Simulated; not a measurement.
# Be2CdTe3: a trial structure relaxed, part 2 of 3

Where does this trial cell of Be2CdTe3 go when cell and atoms are let free?

DFT PBE, scalar-relativistic, plane waves, PAW.

## Step 3: Rough relaxation on the coarse mesh

input.yaml reads:

```yaml
crystal:
  lattice:
    - [6.30423193, 0.0, 0.0]
    - [-3.15211597, 5.459625, 0.0]
    - [0.0, 0.0, 3.8192136]
  atoms:
    - { symbol: Be, position: [0.33333333, 0.66666667, 0.0] }
    - { symbol: Be, position: [0.66666667, 0.33333333, 0.0] }
    - { symbol: Cd, position: [0.0, 0.0, 0.0] }
    - { symbol: Te, position: [0.5, 0.0, 0.5] }
    - { symbol: Te, position: [0.5, 0.5, 0.5] }
    - { symbol: Te, position: [0.0, 0.5, 0.5] }
basis:
  ecutwfc: 420
kpoints:
  mp_grid: { grid: [3, 3, 4] }
hamiltonian:
  xc: pbe
scf:
  occupations: { method: gaussian, width: 0.1 }
  lower_state_search: "off"
output:
  forces: true
  stress: true
  eigenvalues: true
relax:
  adjacent_minimum: "off"
  f_tol: 0.04
  max_steps: 70
  cell: { stress_tol: 0.4 }
```

The run is started by

```console
dft run input.yaml --threads 1 --pin off --max-ram 2560MiB --backend cpu --events-out ev --progress --plain --runs-dir out
```

Standard output:

```text
Warning: RAYON_NUM_THREADS=1 ignored (pool sized by the plan → 1); use --threads N
Engine: dft, aarch64-unknown-linux-gnu
Pseudopotentials: kind: paw
Pseudopotential: Be, paw, valence charge 2, recommended cutoff 420 eV (normal), Be.paw
Pseudopotential: Cd, paw, valence charge 20, recommended cutoff 420 eV (normal), Cd.paw
Pseudopotential: Te, paw, valence charge 16, recommended cutoff 420 eV (normal), Te.paw
Functional definition: PBE
  parameter kappa = 0.804
  parameter beta = 0.06672455060314922
  exchange = pbe_x(kappa = kappa, mu = beta*pi^2/3)
  correlation = pbe_c(beta = beta)
Crystal: 6 atoms, lattice volume = 131.453 Å³
Basis set: ecut = 420 eV, 2617 PW (Γ), exchange–correlation on 90×90×54 points (8 copies of the dense FFT grid, shifted against one another)
Bands: 44, of which v1, the nominal top of the filled ones, is band 36 counted from 1 (35 counted from 0)
Symmetry: 24 space group operations
Space group: P6/mmm (ITA 191), of the structure as read, at distance tolerance 5.1e-5 Å
k-points: 9 of 36
Non-local potential: Be, projectors of the file, l = 0: 2, l = 1: 2, l = 2: 1
Non-local potential: Cd, projectors of the file, l = 0: 3, l = 1: 2, l = 2: 2, l = 3: 1
Non-local potential: Te, projectors of the file, l = 0: 2, l = 1: 2, l = 2: 2, l = 3: 2
PAW form: soft (Blöchl's): semilocal exchange-correlation on the pseudo side does not see the compensation charge
PAW one-centre angular grid: Be, 110 points (default); XC on 64 Gauss nodes
PAW one-centre angular grid: Cd, 590 points (default); XC on 64 Gauss nodes
PAW one-centre angular grid: Te, 590 points (default); XC on 64 Gauss nodes
Initial density: superposition of atomic densities (neutral atoms: chi_scale 0, normalization atom), corrected by the library's trained network
Initial wavefunctions: pseudopotential atomic-orbital guess
Functional: x = pbe(κ = 0.804, μ = 0.2195149727645171), c = pbe(β = 0.06672455060314922)
SCF iter   1: F=—  HF=-29376.752590 eV  |F-HF|=—  |Δ(HF+E_count)|=         —  Δρ=6.97e-3  dr2=1.57e-1  ethr=1.77e-3  ⟨swp⟩=8.8  Hψ=1797  notcnv=0
preconditioner: auto → Resta (q_TF=auto, 2.468 Å⁻¹)  ε∞=5.3  [insulator: Δε(μ)=0.191 eV  Ē_g=9.153 eV  σ=0.100 eV  W_gap=0.79  n_scr=32 (ndim 8)  ℏωp=18.9 eV  f_vac=0.000  D(μ)=1.62/eV (n_scr^D=6)  ε∞_Penn≈5.3]
SCF iter   2: F=—  HF=-29376.718320 eV  |F-HF|=—  |Δ(HF+E_count)|=   3.43e-2  Δρ=3.42e-3  dr2=3.64e-2  ethr=2.18e-4  ⟨swp⟩=1.7  Hψ=492  notcnv=0  defer=13
SCF iter   3: F=—  HF=-29376.708504 eV  |F-HF|=—  |Δ(HF+E_count)|=   9.82e-3  Δρ=7.11e-4  dr2=8.16e-4  ethr=5.06e-5  ⟨swp⟩=2.0  Hψ=506  notcnv=0  defer=13
SCF iter   4: F=—  HF=-29376.708556 eV  |F-HF|=—  |Δ(HF+E_count)|=   5.15e-5  Δρ=2.28e-4  dr2=5.99e-5  ethr=1.13e-6  ⟨swp⟩=2.0  Hψ=498  notcnv=0  defer=13
SCF iter   5: F=—  HF=-29376.708562 eV  |F-HF|=—  |Δ(HF+E_count)|=   6.09e-6  Δρ=3.16e-5  dr2=1.52e-6  ethr=8.33e-8  ⟨swp⟩=2.0  Hψ=475  notcnv=0  defer=13
SCF iter   6: F=—  HF=-29376.708562 eV  |F-HF|=—  |Δ(HF+E_count)|=   6.72e-7  Δρ=1.06e-5  dr2=1.13e-7  ethr=1.39e-10  ⟨swp⟩=10.8  Hψ=2025  notcnv=0
SCF iter   7: F=-29376.708563 eV  HF=-29376.708563 eV  |F-HF|=7.44e-9  |Δ(HF+E_count)|=   7.56e-8  Δρ=4.27e-6  dr2=1.63e-8  ethr=1.39e-10  ⟨swp⟩=4.1  Hψ=1214  notcnv=0
SCF 1 converged in 7 iterations: F = -29376.708563 eV  dr2 = 1.63e-8
relax step   1: F+E_penalty+E_count = -29376.70856256 eV  Δ(F+E_penalty+E_count) = +0.000e0 eV  max|allowed force component| = 1.503e-17 eV/Å  Δτ_max = 0.0000 Å  P = +7.462 GPa  Ω = 131.453 Å³  (7 SCF iters, dr2 threshold 1.00e-7 eV, accepted)
Crystal: 6 atoms, lattice volume = 142.030 Å³
Basis set: ecut = 420 eV, 2773 PW (Γ), exchange–correlation on 90×90×54 points (8 copies of the dense FFT grid, shifted against one another)
Initial density: handed on by an earlier stage of this run
Initial wavefunctions: those handed on with the density
iter 1 solved again at ethr=4.02e-5 eV; its pass at ethr=3.10e-3 eV (dr2=2.89e-2 eV) is discarded
SCF iter   1: F=—  HF=-29377.379986 eV  |F-HF|=—  |Δ(HF+E_count)|=         —  Δρ=3.61e-3  dr2=2.90e-2  ethr=4.02e-5  ⟨swp⟩=1.2  Hψ=2428  notcnv=0
preconditioner: auto → Kerker (q_TF=auto, 2.436 Å⁻¹)  [metal: Δε(μ)=0.036 eV  Ē_g=8.903 eV  σ=0.100 eV  W_gap=0.20  n_scr=32 (ndim 8)  ℏωp=18.2 eV  f_vac=0.000  D(μ)=5.37/eV (n_scr^D=44)]
SCF iter   2: F=—  HF=-29377.376713 eV  |F-HF|=—  |Δ(HF+E_count)|=   3.27e-3  Δρ=2.08e-3  dr2=1.03e-2  ethr=4.02e-5  ⟨swp⟩=1.0  Hψ=396  notcnv=0
SCF iter   3: F=—  HF=-29377.375230 eV  |F-HF|=—  |Δ(HF+E_count)|=   1.48e-3  Δρ=3.61e-4  dr2=5.06e-4  ethr=1.43e-5  ⟨swp⟩=1.8  Hψ=427  notcnv=0
SCF iter   4: F=—  HF=-29377.375177 eV  |F-HF|=—  |Δ(HF+E_count)|=   5.31e-5  Δρ=1.73e-4  dr2=9.72e-5  ethr=7.03e-7  ⟨swp⟩=2.0  Hψ=542  notcnv=0
SCF iter   5: F=—  HF=-29377.375177 eV  |F-HF|=—  |Δ(HF+E_count)|=   3.20e-7  Δρ=4.66e-5  dr2=4.49e-6  ethr=1.35e-7  ⟨swp⟩=2.0  Hψ=479  notcnv=0
SCF iter   6: F=—  HF=-29377.375178 eV  |F-HF|=—  |Δ(HF+E_count)|=   1.19e-6  Δρ=1.39e-5  dr2=6.73e-7  ethr=8.33e-10  ⟨swp⟩=7.4  Hψ=1658  notcnv=0
SCF iter   7: F=-29377.375178 eV  HF=-29377.375178 eV  |F-HF|=8.49e-9  |Δ(HF+E_count)|=   3.29e-8  Δρ=4.06e-6  dr2=5.23e-8  ethr=8.33e-10  ⟨swp⟩=4.8  Hψ=1317  notcnv=0
SCF 2 converged in 7 iterations: F = -29377.375178 eV  dr2 = 5.23e-8
relax step   2: F+E_penalty+E_count = -29377.37517816 eV  Δ(F+E_penalty+E_count) = -6.666e-1 eV  max|allowed force component| = 5.474e-17 eV/Å  Δτ_max = 0.0000 Å  P = +1.602 GPa  Ω = 142.030 Å³  energy of the carried Pulay correction = -2.402e-3 eV  (7 SCF iters, dr2 threshold 6.00e-7 eV, accepted)
Crystal: 6 atoms, lattice volume = 143.396 Å³
Basis set: ecut = 420 eV, 2807 PW (Γ), exchange–correlation on 90×90×54 points (8 copies of the dense FFT grid, shifted against one another)
iter 1 solved again at ethr=4.80e-5 eV; its pass at ethr=3.10e-3 eV (dr2=3.46e-2 eV) is discarded
SCF iter   1: F=—  HF=-29377.669027 eV  |F-HF|=—  |Δ(HF+E_count)|=         —  Δρ=3.82e-3  dr2=3.43e-2  ethr=4.80e-5  ⟨swp⟩=1.4  Hψ=2162  notcnv=0
preconditioner: auto → Resta (q_TF=auto, 2.432 Å⁻¹)  ε∞=5.1  [insulator: Δε(μ)=0.137 eV  Ē_g=8.910 eV  σ=0.100 eV  W_gap=0.59  n_scr=32 (ndim 8)  ℏωp=18.1 eV  f_vac=0.000  D(μ)=2.46/eV (n_scr^D=8)  ε∞_Penn≈5.1]
SCF iter   2: F=—  HF=-29377.661782 eV  |F-HF|=—  |Δ(HF+E_count)|=   7.24e-3  Δρ=1.97e-3  dr2=7.70e-3  ethr=4.76e-5  ⟨swp⟩=2.0  Hψ=437  notcnv=0
preconditioner: auto → Kerker (q_TF=auto, 2.432 Å⁻¹)  [metal: Δε(μ)=0.101 eV  Ē_g=8.914 eV  σ=0.100 eV  W_gap=0.48  n_scr=32 (ndim 8)  ℏωp=18.1 eV  f_vac=0.000  D(μ)=2.97/eV (n_scr^D=14)]
SCF iter   3: F=—  HF=-29377.660590 eV  |F-HF|=—  |Δ(HF+E_count)|=   1.19e-3  Δρ=4.89e-4  dr2=4.04e-4  ethr=1.07e-5  ⟨swp⟩=2.0  Hψ=512  notcnv=0
SCF iter   4: F=—  HF=-29377.660517 eV  |F-HF|=—  |Δ(HF+E_count)|=   7.29e-5  Δρ=1.41e-4  dr2=4.99e-5  ethr=5.62e-7  ⟨swp⟩=2.4  Hψ=556  notcnv=0
SCF iter   5: F=—  HF=-29377.660517 eV  |F-HF|=—  |Δ(HF+E_count)|=   4.65e-7  Δρ=5.16e-5  dr2=7.45e-6  ethr=6.92e-8  ⟨swp⟩=2.7  Hψ=674  notcnv=0
SCF iter   6: F=—  HF=-29377.660517 eV  |F-HF|=—  |Δ(HF+E_count)|=   8.11e-8  Δρ=1.83e-5  dr2=6.26e-7  ethr=1.03e-8  ⟨swp⟩=2.0  Hψ=503  notcnv=0
SCF iter   7: F=-29377.660517 eV  HF=-29377.660517 eV  |F-HF|=4.49e-8  |Δ(HF+E_count)|=   3.94e-8  Δρ=8.53e-6  dr2=1.08e-7  ethr=8.33e-10  ⟨swp⟩=5.8  Hψ=1458  notcnv=0
SCF 3 converged in 7 iterations: F = -29377.660517 eV  dr2 = 1.08e-7
relax step   3: F+E_penalty+E_count = -29377.66051738 eV  Δ(F+E_penalty+E_count) = -2.853e-1 eV  max|allowed force component| = 2.698e-17 eV/Å  Δτ_max = 0.0000 Å  P = +0.655 GPa  Ω = 143.396 Å³  energy of the carried Pulay correction = -2.772e-3 eV  (7 SCF iters, dr2 threshold 6.00e-7 eV, accepted)
[... from here on, the SCF cycles and remarks between the steps are left out ...]
relax step   4: F+E_penalty+E_count = -29377.67860284 eV  Δ(F+E_penalty+E_count) = -1.809e-2 eV  max|allowed force component| = 2.621e-17 eV/Å  Δτ_max = 0.0000 Å  P = +0.566 GPa  Ω = 144.331 Å³  energy of the carried Pulay correction = -2.998e-3 eV  (6 SCF iters, dr2 threshold 6.00e-7 eV, accepted)
relax step   5: F+E_penalty+E_count = -29377.79444817 eV  Δ(F+E_penalty+E_count) = -1.158e-1 eV  max|allowed force component| = 9.637e-17 eV/Å  Δτ_max = 0.0000 Å  P = -0.014 GPa  Ω = 146.924 Å³  energy of the carried Pulay correction = -3.601e-3 eV  (6 SCF iters, dr2 threshold 6.00e-7 eV, accepted)
relax step   6: F+E_penalty+E_count = -29378.11776364 eV  Δ(F+E_penalty+E_count) = -3.233e-1 eV  max|allowed force component| = 1.542e-17 eV/Å  Δτ_max = 0.0000 Å  P = +0.209 GPa  Ω = 148.533 Å³  energy of the carried Pulay correction = -4.015e-3 eV  (7 SCF iters, dr2 threshold 6.00e-7 eV, accepted)
relax step   7: F+E_penalty+E_count = -29377.96370490 eV  Δ(F+E_penalty+E_count) = +1.541e-1 eV  max|allowed force component| = 2.409e-17 eV/Å  Δτ_max = 0.0000 Å  P = +1.959 GPa  Ω = 147.427 Å³  energy of the carried Pulay correction = -3.868e-3 eV  (6 SCF iters, dr2 threshold 6.00e-7 eV, rejected (line search))
relax step   8: F+E_penalty+E_count = -29378.17176213 eV  Δ(F+E_penalty+E_count) = -5.400e-2 eV  max|allowed force component| = 1.118e-17 eV/Å  Δτ_max = 0.0000 Å  P = -0.137 GPa  Ω = 150.054 Å³  energy of the carried Pulay correction = -4.350e-3 eV  (9 SCF iters, accepted)
relax step   9: F+E_penalty+E_count = -29378.17302748 eV  Δ(F+E_penalty+E_count) = -1.265e-3 eV  max|allowed force component| = 2.005e-17 eV/Å  Δτ_max = 0.0000 Å  P = -0.034 GPa  Ω = 149.912 Å³  energy of the carried Pulay correction = -4.325e-3 eV  (5 SCF iters, dr2 threshold 6.00e-7 eV, accepted)
relax step  10: F+E_penalty+E_count = -29378.24560533 eV  Δ(F+E_penalty+E_count) = -7.258e-2 eV  max|allowed force component| = 2.274e-17 eV/Å  Δτ_max = 0.0000 Å  P = +0.889 GPa  Ω = 149.912 Å³  stress off target by 1.32e0 GPa  SCF on the basis re-selected at this cell (its energy is not comparable with the rows above)  (7 SCF iters)
relax step  11: F+E_penalty+E_count = -29378.25954700 eV  Δ(F+E_penalty+E_count) = -1.394e-2 eV  max|allowed force component| = 2.853e-17 eV/Å  Δτ_max = 0.0000 Å  P = +0.022 GPa  Ω = 153.267 Å³  energy of the carried Pulay correction = -6.506e-4 eV  (5 SCF iters, dr2 threshold 6.00e-7 eV, accepted)
Basis set: ecut = 420 eV, 3047 PW (Γ), exchange–correlation on 108×108×48 points (8 copies of the dense FFT grid, shifted against one another)
iter 1 solved again at ethr=1.44e-6 eV; its pass at ethr=3.10e-3 eV (dr2=1.04e-3 eV) is discarded
SCF iter   1: F=—  HF=-29378.259109 eV  |F-HF|=—  |Δ(HF+E_count)|=         —  Δρ=2.22e-4  dr2=2.61e-6  ethr=1.44e-6  ⟨swp⟩=3.0  Hψ=2601  notcnv=0
eigensolver tolerance schedule: the retry pair's looser diagonalisation over-reported the residual by 397.38 of it (diagonalisation noise at 0.23 of the residual, at the tolerance the schedule requests for it); recorded, not acted on — ethr = c·dr2/N_el stays at c = 1.0e-1
preconditioner: auto → Resta (q_TF=auto, 2.406 Å⁻¹)  ε∞=4.7  [insulator: Δε(μ)=0.113 eV  Ē_g=9.072 eV  σ=0.100 eV  W_gap=0.54  n_scr=32 (ndim 8)  ℏωp=17.5 eV  f_vac=0.000  D(μ)=3.54/eV (n_scr^D=20)  ε∞_Penn≈4.7]
SCF iter   2: F=—  HF=-29378.259950 eV  |F-HF|=—  |Δ(HF+E_count)|=   8.41e-4  Δρ=1.12e-4  dr2=6.57e-7  ethr=3.63e-9  ⟨swp⟩=2.1  Hψ=680  notcnv=0
SCF iter   3: F=—  HF=-29378.260225 eV  |F-HF|=—  |Δ(HF+E_count)|=   2.75e-4  Δρ=1.78e-5  dr2=7.71e-8  ethr=9.12e-10  ⟨swp⟩=2.6  Hψ=626  notcnv=0
SCF iter   4: F=—  HF=-29378.260231 eV  |F-HF|=—  |Δ(HF+E_count)|=   6.39e-6  Δρ=2.30e-6  dr2=1.40e-8  ethr=1.07e-10  ⟨swp⟩=2.1  Hψ=576  notcnv=0
SCF iter   5: F=-29378.260231 eV  HF=-29378.260231 eV  |F-HF|=1.36e-8  |Δ(HF+E_count)|=   1.98e-9  Δρ=1.06e-6  dr2=1.43e-9  ethr=5.33e-12  ⟨swp⟩=6.6  Hψ=1483  notcnv=0
SCF 12 converged in 5 iterations: F = -29378.260231 eV  dr2 = 1.43e-9
relax step  12: F+E_penalty+E_count = -29378.26023132 eV  Δ(F+E_penalty+E_count) = -6.843e-4 eV  max|allowed force component| = 2.853e-17 eV/Å  Δτ_max = 0.0000 Å  P = +0.020 GPa  Ω = 153.267 Å³  stress off target by 2.10e-1 GPa  SCF on the basis re-selected at this cell (its energy is not comparable with the rows above)  (5 SCF iters)
basis re-selected at this cell: Δ(F+E_penalty+E_count) = -6.843e-4 eV, ΔP = -0.002 GPa vs the last step (what re-selecting the basis moved, of the pressure what is left beyond the Pulay correction that the steps carried, after the strain that the cell walked since its last selection, with what the two solves' SCF thresholds leave and, on support functions, any second-order correction that the steps lacked; it is no measure of the basis error at this ecutwfc). The dense FFT grid was sized anew with the basis: this SCF ran on 54×54×24 points, the steps before it on 50×50×24, so part of this shift can come from that change (see relax.cell in the input reference). This SCF's stress stands 2.10e-1 GPa from its target on what of the cell is left free (relax.cell.stress_tol is 4.00e-1 GPa) and its largest allowed force component is 2.85e-17 eV/Å (relax.f_tol is 4.00e-2 eV/Å): within both
SCF converged after 5 iterations
Free energy (F): -29378.260231 eV
Harris-Foulkes:  -29378.260231 eV  (|F-HF|=1.36e-8)
Internal energy: -29378.242512 eV  (E = F + TS)
E sigma→0 (E₀):  -29378.251372 eV
Entropy (-TS):   -0.017719 eV (-2.953 meV/atom)
Fermi energy:    8.293136 eV
--- Per-component energies (eV) ---
  E_band       = -1292.274740
  E_kinetic    = 1080.145850
  E_local      = -7685.344191  (includes V_loc(G=0)·N_el)
  E_nonlocal   = -888.527431
  E_hartree    = 4228.139295
  E_xc         = -585.509459
  E_vxc        = -570.877018  (∫ρ·V_xc dr)
  E_paw        = -18189.590067  (= ΣΔE_a)
  E_vpaw       = -1683.950399  (= ΣTr[D̂ρ^β])
  E_aug_tail   = -0.000475  (compensation charges beyond the density's cutoff)
  E_ewald      = -7337.556034
  E_smearing   = -0.017719  (= −TS)
  E_closure    = 0.000000  (closes the sum)
  Σ components = -29378.260231   (vs F -29378.260231, Δ=0.00e0)
--- Forces (eV/Å), atoms counted from 1 ---
  atom   1  Be    -0.00000000    -0.00000000     0.00000000
  atom   2  Be     0.00000000     0.00000000     0.00000000
  atom   3  Cd    -0.00000000    -0.00000000     0.00000000
  atom   4  Te    -0.00000000     0.00000000     0.00000000
  atom   5  Te     0.00000000    -0.00000000     0.00000000
  atom   6  Te     0.00000000    -0.00000000     0.00000000
  max |Σ_I F_I| component: 6.94e-18 eV/Å
--- Stress (GPa, compression-positive) ---
        0.135140       0.000000       0.000000
        0.000000       0.135140       0.000000
        0.000000       0.000000      -0.209939
  P = ⅓ Tr σ = 0.0201 GPa (0.201 kbar)
--- Band table (eV; the first three rows and the last of 9) ---
  k-point 0: bands = ["-94.0842", "-55.1496", "-55.1496", "-55.1255", "-28.5728", "-28.5674", "-28.5674", "-28.5218", "-28.5191", "-28.5191", "-28.4137", "-28.4137", "-28.4129", "-28.3717", "-28.3717", "-28.3629", "-28.3605", "-28.3564", "-28.3564", "-4.7104", "-3.4820", "-3.4820", "-0.4013", "0.0625", "0.0625", "0.2588", "0.2588", "0.9861", "3.7011", "3.7011", "4.9108", "6.6056", "6.6056", "7.5368", "8.7871", "9.4044", "11.2501", "11.2501", "11.3367", "11.3367", "12.4855", "12.4855", "13.1094", "14.5516"]
  k-point 1: bands = ["-94.0838", "-55.1490", "-55.1490", "-55.1345", "-28.5387", "-28.5334", "-28.5327", "-28.5327", "-28.5304", "-28.5304", "-28.4241", "-28.4241", "-28.4231", "-28.3706", "-28.3706", "-28.3621", "-28.3551", "-28.3515", "-28.3515", "-3.8974", "-2.6417", "-2.6417", "0.0092", "0.0639", "0.0639", "0.0867", "0.0867", "1.7381", "4.6360", "4.6360", "4.9447", "5.8826", "6.4736", "6.4736", "7.4945", "7.4945", "8.2641", "9.3805", "9.3845", "12.2859", "12.2859", "12.4807", "12.4807", "13.5939"]
  k-point 2: bands = ["-94.0833", "-55.1483", "-55.1483", "-55.1434", "-28.5450", "-28.5418", "-28.5418", "-28.5064", "-28.4996", "-28.4996", "-28.4345", "-28.4345", "-28.4334", "-28.3696", "-28.3696", "-28.3612", "-28.3478", "-28.3448", "-28.3448", "-2.4979", "-1.1670", "-1.1670", "-0.1155", "-0.1155", "0.0990", "0.0990", "0.3975", "1.7692", "3.0002", "3.0834", "3.0834", "6.4151", "6.4151", "6.6666", "8.8545", "9.0395", "9.0803", "9.0803", "9.1832", "9.1832", "9.2826", "10.5026", "12.6049", "12.6049"]
  k-point 8: bands = ["-94.0833", "-55.1483", "-55.1483", "-55.1434", "-28.5434", "-28.5434", "-28.5418", "-28.5030", "-28.5030", "-28.4995", "-28.4345", "-28.4340", "-28.4340", "-28.3697", "-28.3654", "-28.3654", "-28.3463", "-28.3463", "-28.3449", "-1.9682", "-1.9682", "-1.1865", "-0.0982", "-0.0982", "0.1020", "0.1020", "0.4102", "2.2891", "2.2891", "3.0400", "4.9092", "4.9092", "6.7089", "7.9854", "8.0747", "8.0747", "8.1607", "8.1607", "8.4243", "9.9862", "10.3089", "12.1486", "12.1486", "12.7851"]
--- Relaxed structure (10 steps of the walk, 9 accepted, 2 SCFs on fresh bases) ---
  F+E_penalty+E_count = -29378.26023132 eV   max|allowed force component| = 2.853e-17 eV/Å   (the final SCF, on the basis selected at the relaxed cell)
  cell:  # Å, volume = 153.2668 Å³
    - [7.5113267021818935, 3.4394885226391223e-9, 0.0]
    - [-3.7556633540696307, 6.504999738494166, 0.0]
    - [0.0, 0.0, 3.136780709928412]
  atoms:
    - { symbol: Be, position: [0.33333333333333326, 0.6666666666666665, 0.0] }
    - { symbol: Be, position: [0.6666666666666666, 0.33333333333333337, 0.0] }
    - { symbol: Cd, position: [3.548313896050232e-34, 2.229238672105125e-35, 0.0] }
    - { symbol: Te, position: [0.5, -5.169878828456423e-26, 0.49999999999999994] }
    - { symbol: Te, position: [0.5, 0.5, 0.49999999999999994] }
    - { symbol: Te, position: [0.0, 0.5, 0.49999999999999994] }
```

Run time: 53 s. Hardware: 1 thread of Arm Neoverse V2, shared host; peak memory 0.42 GiB.

The steps of the relaxation:

```csv
step,energy from step 1 (eV/cell),largest force component (eV/Å),pressure (GPa),volume (Å³)
1,0.0000,0.0000,7.46,131.45
2,-0.6666,0.0000,1.60,142.03
3,-0.9520,0.0000,0.66,143.40
4,-0.9700,0.0000,0.57,144.33
5,-1.0859,0.0000,-0.01,146.92
6,-1.4092,0.0000,0.21,148.53
7,-1.2551,0.0000,1.96,147.43
8,-1.4632,0.0000,-0.14,150.05
9,-1.4645,0.0000,-0.03,149.91
10,-1.5370,0.0000,0.89,149.91
11,-1.5510,0.0000,0.02,153.27
12,-1.5517,0.0000,0.02,153.27
```

Step 1 is the start. Steps 10, 12 each repeat the geometry before them on a plane-wave basis chosen anew, so the energy can jump there without any move. Step 7 was tried and not accepted.

|  | before | after | change |
| --- | --- | --- | --- |
| a (Å) | 6.304 | 7.511 | +19.1 % |
| b (Å) | 6.304 | 7.511 | +19.1 % |
| c (Å) | 3.819 | 3.137 | -17.9 % |
| volume (Å³/atom) | 21.91 | 25.54 | +16.6 % |
| shortest distance (Å) | 2.638 | 2.676 | +1.4 % |
| space group (0.01 Å) | P6/mmm | P6/mmm | same |

The run keeps the 24 symmetry operations of the start, so it could not have lowered the symmetry.

## Step 4: Coarse relaxation, continued

The end of the coarse run is made exact in the group found at a tolerance of 0.06 Å and reduced to its primitive cell.

input.yaml reads:

```yaml
crystal:
  lattice:
    - [7.5113267022, 0.0, 0.0]
    - [-3.7556633511, 6.5049997402, 0.0]
    - [0.0, 0.0, 3.1367807099]
  atoms:
    - { symbol: Be, position: [0.3333333333, 0.6666666667, 0.0] }
    - { symbol: Be, position: [0.6666666667, 0.3333333333, 0.0] }
    - { symbol: Cd, position: [0.0, 0.0, 0.0] }
    - { symbol: Te, position: [0.5, 0.0, 0.5] }
    - { symbol: Te, position: [0.5, 0.5, 0.5] }
    - { symbol: Te, position: [0.0, 0.5, 0.5] }
basis:
  ecutwfc: 420
kpoints:
  mp_grid: { grid: [3, 3, 6] }
hamiltonian:
  xc: pbe
scf:
  occupations: { method: gaussian, width: 0.1 }
  lower_state_search: "off"
output:
  forces: true
  stress: true
  eigenvalues: true
relax:
  adjacent_minimum: "off"
  f_tol: 0.04
  max_steps: 70
  cell: { stress_tol: 0.4 }
```

The run is started by

```console
dft run input.yaml --threads 1 --pin off --max-ram 2560MiB --backend cpu --events-out ev --progress --plain --runs-dir out
```

Standard output, shortened:

```text
[...]
relax step   4: F+E_penalty+E_count = -29377.61007268 eV  Δ(F+E_penalty+E_count) = +1.515e-4 eV  max|allowed force component| = 4.009e-17 eV/Å  Δτ_max = 0.0000 Å  P = +0.023 GPa  Ω = 152.052 Å³  stress off target by 6.67e-2 GPa  SCF on the basis re-selected at this cell (its energy is not [...]
SCF converged after 5 iterations
Free energy (F): -29377.610073 eV
[...]
E sigma→0 (E₀):  -29377.600224 eV
[...]
    - [7.290211061393915, 0.0, 0.0]
    - [-3.6451055306969575, 6.313507978117445, 0.0]
    - [0.0, 0.0, 3.3035451857932667]
  atoms:
    - { symbol: Be, position: [0.3333333333333334, 0.666666666666667, 0.0] }
    - { symbol: Be, position: [0.6666666666666669, 0.3333333333333334, 0.0] }
    - { symbol: Cd, position: [8.372070996455621e-35, 1.6448287823910069e-35, 0.0] }
    - { symbol: Te, position: [0.5, 1.6448287823910069e-35, 0.5] }
    - { symbol: Te, position: [0.5, 0.5, 0.5] }
    - { symbol: Te, position: [0.0, 0.5, 0.5] }
```

It took 25 s on 1 thread of Arm Neoverse V2, shared host; peak memory 0.43 GiB.

(Part 2 of 3 ends here.)
